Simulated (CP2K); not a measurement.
# CH4As (SMILES [CH2][AsH2]) at IPEA1-xTB

Aim: the vertical ionisation energy of CH4As at IPEA1-xTB, from 2 runs. 

The calculation is run with CP2K 2026.2.

1 further run of the same task is left out (set aside as unsound or not needed).

## 1. The molecule

CH4As has 6 atoms, charge 0, and is taken as a doublet. As SMILES, `[CH2][AsH2]`. Geometry: a GFN2-xTB relaxation, a rough one for these elements and not checked as a minimum. This is one conformer, not always the lowest.

Bond lengths: C1–As2 1.879 Å, C1–H3 1.081 Å, C1–H4 1.081 Å, As2–H5 1.499 Å, As2–H6 1.499 Å. Angles: C1–As2–H5 96.9°, C1–As2–H6 96.9°, As2–C1–H3 118.9°, As2–C1–H4 118.9°, H5–As2–H6 92.4°, H3–C1–H4 113.7°.

## 2. Energy and forces at IPEA1-xTB

Input file mol.inp:

```
&global
  project_name mol
  run_type ENERGY_FORCE
  print_level MEDIUM
&end

&force_eval
  method Quickstep
  &dft
    charge 0
    multiplicity 2
    uks T
    # Quickstep
    &qs
      method XTB
      eps_default 1.0E-10
      &xtb
        gfn_type TBLITE
        &tblite
          method IPEA1
        &end
        check_atomic_charges F
      &end
    &end
    # cluster boundary conditions
    &poisson
      periodic NONE
      poisson_solver ANALYTIC
    &end
    &scf
      scf_guess ATOMIC
      eps_scf 1.0E-06
      max_scf 150
      added_mos 4
      &diagonalization
        algorithm STANDARD
      &end
      &mixing
        method DIRECT_P_MIXING
        alpha 0.4
      &end
      &smear ON
        method FERMI_DIRAC
        electronic_temperature [K] 300
        fixed_magnetic_moment 1.0
      &end
    &end
    # extra output
    &print
      &moments
        periodic F
        reference COM
        max_moment 1
      &end
      &mo ON
        energies T
        occupation_numbers T
        ndigits 6
        &each
          qs_scf 0
        &end
        add_last NUMERIC
      &end
      &hirshfeld OFF
      &end
    &end
  &end
  # atoms, cell and kinds
  &subsys
    &cell
      abc [angstrom] 9.4 11.1 9.9
      periodic NONE
    &end
    &coord
      C     -0.154790    -0.847590     0.019690
      As     0.571540     0.856690     0.335580
      H     -0.764110    -1.306580     0.785600
      H      0.411520    -1.556660    -0.568330
      H      0.666700     1.280320    -1.099250
      H     -0.730860     1.573820     0.526700
    &end
    &topology
      &center_coordinates
      &end
    &end
  &end
  # extra output
  &print
    &forces ON
    &end
  &end
&end
```

Launch:

```sh
$ OMP_NUM_THREADS=1 cp2k.psmp mol.inp > mol.out
```

The program printed:

```text
CP2K| version string:                                       CP2K version 2026.2
 CP2K| Input file name                                                   mol.inp

 GLOBAL| Basis set file name                                           BASIS_SET
 GLOBAL| Potential file name                                           POTENTIAL
 GLOBAL| Coordinate file name                                      __STD_INPUT__
 GLOBAL| Method name                                                        CP2K
 GLOBAL| Project name                                                        mol
 GLOBAL| Run type                                                   ENERGY_FORCE
 GLOBAL| FFT library                                                       FFTW3
 GLOBAL| Diagonalization library                                       ScaLAPACK
 GLOBAL| Global print level                                               MEDIUM
 GLOBAL| Total number of message passing processes                             1
 GLOBAL| Number of threads for this process                                    1
 GLOBAL| CPU model name                                                  UNKNOWN

 CELL| Volume [angstrom^3]:                                          1032.966000
 CELL| Vector a [angstrom]:       9.400     0.000     0.000   |a| =     9.400000
 CELL| Vector b [angstrom]:       0.000    11.100     0.000   |b| =    11.100000
 CELL| Vector c [angstrom]:       0.000     0.000     9.900   |c| =     9.900000
 CELL| Angle (b,c), alpha [degree]:                                    90.000000
 CELL| Angle (a,c), beta  [degree]:                                    90.000000
 CELL| Angle (a,b), gamma [degree]:                                    90.000000
 CELL| Numerically orthorhombic:                                             YES
 CELL| Periodicity                                                          NONE

 GENERATE|  Preliminary Number of Bonds generated:                             0
 GENERATE|  Achieved consistency in connectivity generation.

                  #####   #####        #     #   #     #       #
                 #     # #     #      #    ##### #     #   # #####  ####
                 #     # #           #       #   ###   #       #   #    #
                 #     #  #####     #        #   #  #  #   #   #   ######
                 #   # #       #   #         #   #   # #   #   #   #
                 #    #  #     #  #          #   #  #  # # #   #    #   #
                  #### #  #####  #           #   ###   ##  #   #     ###

                                   IPEA1-xTB
                                 Version 0.0

 xTB| Parameter file                                             xTB1_parameters
 xTB| Basis expansion STO-NG                                                   6
 xTB| Basis expansion STO-NG for Hydrogen                                      4
 xTB| Repulsive pair potential accuracy                               0.1000E-09
 xTB| Repulsive enhancement factor                                      0.000000
 xTB| Halogen interaction potential                                            T
 xTB| Halogen interaction potential cutoff radius                         20.000
 xTB| Nonbonded interactions                                                   F
 xTB| vdW potential type:                                              DFTD3(BJ)
 xTB| D3 Dispersion: Parameter                                         dftd3.dat
 xTB| Huckel constants ks kp kd                        1.850     2.250     2.000
 xTB| Huckel constants ksp k2sh                                  2.080     2.850
 xTB| Mataga-Nishimoto exponent                                            2.000
 xTB| Repulsion potential exponent                                         1.500
 xTB| Coordination number scaling kcn(s) kcn(p) kc     0.006    -0.003    -0.005
 xTB| Electronegativity scaling                                           -0.007
 xTB| Halogen potential scaling kxr kx2                          1.300     0.440
 xTB| SCC mixer:                                                       AUTO
 xTB| tblite accuracy:                                                 1.000E+00
 xTB| tblite SCC mixer damping:                                            0.400
 xTB| tblite SCC mixer iterations:                                           250
 xTB| tblite SCC mixer memory:                                               250
 xTB| tblite SCC mixer solver:                                         GVD
 xTB| tblite SCC mixer omega0:                                         1.000E-02
 xTB| tblite SCC mixer min weight:                                     1.000E+00
 xTB| tblite SCC mixer max weight:                                     1.000E+05
 xTB| tblite SCC mixer weight factor:                                  1.000E-02

 ATOMIC KIND INFORMATION

  1. Atomic kind: C                                     Number of atoms:       1

     Orbital Basis Set                                                 C _STO-9G

       Number of orbital shell sets:                                           3
       Number of orbital shells:                                               3
       Number of primitive Cartesian functions:                               21
       Number of Cartesian basis functions:                                    5
       Number of spherical basis functions:                                    5
       Norm type:                                                              3

     AE Potential information for                                         Carbon
       Gaussian exponent of the core charge distribution:               3.373250
       Electronic configuration (s p d ...):                       2   2   0   0

[... 111 lines left out ...]
  Step     Update method      Time    Convergence         Total energy    Change
[... 15 lines left out ...]
  *** SCF run converged in    13 steps ***

  Core Hamiltonian energy:                                     -7.45778991033460
  Repulsive potential energy:                                   0.08110542192881
  Electrostatic energy:                                         0.00110195300846
  Self-consistent dispersion energy:                            0.00000000000000
  Non-self consistent dispersion energy:                       -0.00128256589886
  Correction for halogen bonding:                               0.00000000000000
  Electronic entropic energy:                                  -0.00000000000000
  Fermi energy:                                                -0.30446109553079

  Total energy:                                                -7.38447225112247
  Total energy (extrapolated to T->0):                         -7.38447225112247

 MULLIKEN POPULATION ANALYSIS

 # Atom  Element  Kind  Atomic population (alpha,beta)   Net charge  Spin moment
      1   C          1           2.435776     1.645489    -0.081265     0.790286
      2   As         2           2.612857     2.421095    -0.033953     0.191762
      3   H          3           0.463350     0.492178     0.044473    -0.028828
      4   H          3           0.463414     0.492197     0.044389    -0.028784
      5   H          3           0.512488     0.474273     0.013239     0.038215
      6   H          3           0.512116     0.474768     0.013117     0.037348
 # Total charge and spin         7.000000     6.000000    -0.000000

 TB_DIPOLE| Dipole type                                             non-periodic
 TB_DIPOLE| Ref. Point [Bohr]       9.81597824      11.59348680      10.17028885
 TB_DIPOLE| Moment [a.u.]          -0.04403292      -0.09414618      -0.02065197
 TB_DIPOLE| Moment [Debye]         -0.11192051      -0.23929570      -0.05249207
 TB_DIPOLE| Derivative [a.u.]       0.00000000       0.00000000       0.00000000

 MO| ALPHA EIGENVALUES AND OCCUPATION NUMBERS
 MO|
 MO|  Index      Eigenvalue [a.u.]        Eigenvalue [eV]             Occupation
 MO|      1              -0.858100             -23.350096               1.000000
 MO|      2              -0.714466             -19.441620               1.000000
 MO|      3              -0.551244             -15.000111               1.000000
[... 18 lines of this table left out ...]
 MO|     22               8.134101             221.340153               0.000000
 MO| Sum:                                                               7.000000
 MO| E(Fermi):           -0.244892 a.u.         -6.663858 eV
 MO| Band gap:            0.143911 a.u.          3.916024 eV

 MO| BETA EIGENVALUES AND OCCUPATION NUMBERS
 MO|
 MO|  Index      Eigenvalue [a.u.]        Eigenvalue [eV]             Occupation
 MO|      1              -0.850190             -23.134843               1.000000
 MO|      2              -0.694961             -18.910863               1.000000
 MO|      3              -0.536315             -14.593877               1.000000
[... 6 lines of this table left out ...]
 MO|     10              -0.136867              -3.724354               0.000000
 MO| Sum:                                                               6.000000
 MO| E(Fermi):           -0.364030 a.u.         -9.905757 eV
 MO| Band gap:            0.104867 a.u.          2.853575 eV

 ENERGY| Total FORCE_EVAL ( QS ) energy [hartree]             -7.384472251122469

 FORCES| Atomic forces [hartree/bohr]
 FORCES|   Atom     x               y               z               |f|
 FORCES|      1  3.51288468E-03  1.80900956E-03  2.40390989E-03   4.62511158E-03
 FORCES|      2 -1.49674942E-02  8.09944151E-03 -1.43259988E-02   2.22454732E-02
 FORCES|      3 -6.26166311E-04 -1.58101867E-03 -4.64161968E-04   1.76271116E-03
 FORCES|      4 -9.98580873E-04 -1.34177038E-03 -9.95585512E-05   1.67553675E-03
 FORCES|      5  1.81165943E-03 -2.49374234E-03  1.17611224E-02   1.21583248E-02
 FORCES|      6  1.12676973E-02 -4.49191967E-03  7.24687031E-04   1.21516878E-02
 FORCES| Sum     1.33573708E-16  6.33174069E-17  9.13982431E-17
 FORCES| Total atomic force                                       1.73794903E-16

 MEMORY| Estimated peak process memory [MiB]                                 143

 -------------------------------------------------------------------------------
 ----                             MULTIGRID INFO                            ----
 -------------------------------------------------------------------------------
 total grid count     :          2352              cutoff [a.u.]            1.00

 -------------------------------------------------------------------------------
 -                                                                             -
 -                                T I M I N G                                  -
 -                                                                             -
 -------------------------------------------------------------------------------
 SUBROUTINE                       CALLS  ASD         SELF TIME        TOTAL TIME
                                MAXIMUM       AVERAGE  MAXIMUM  AVERAGE  MAXIMUM
 CP2K                                 1  1.0    0.005    0.005    0.066    0.066
 qs_forces                            1  2.0    0.000    0.000    0.053    0.053
 qs_energies                          1  3.0    0.000    0.000    0.049    0.049
 scf_env_do_scf                       1  4.0    0.000    0.000    0.043    0.043
 scf_env_do_scf_inner_loop           13  5.0    0.002    0.002    0.043    0.043
 qs_scf_new_mos                      13  6.0    0.000    0.000    0.036    0.036
 cp_dbcsr_plus_fm_fm_t               30  7.9    0.000    0.000    0.024    0.024
 calculate_dm_sparse                 28  7.0    0.000    0.000    0.022    0.022
 dbcsr_multiply_generic              30  8.9    0.001    0.001    0.018    0.018
 make_m2s                            60  9.9    0.001    0.001    0.009    0.009
 qs_init_subsys                       1  2.0    0.002    0.002    0.007    0.007
 copy_dbcsr_to_fm                    52  7.4    0.000    0.000    0.007    0.007
 dbcsr_complete_redistribute        111  9.2    0.003    0.003    0.006    0.006
 qs_diis_b_step                      12  7.0    0.000    0.000    0.006    0.006
 copy_fm_to_dbcsr                    59  8.9    0.000    0.000    0.005    0.005
 -------------------------------------------------------------------------------

 -------------------------------------------------------------------------------
```

Run time: 0.49 s. Hardware: 1 thread of Arm Neoverse N1, shared host; peak memory 0.14 GiB.

[end of part 1 of 2]
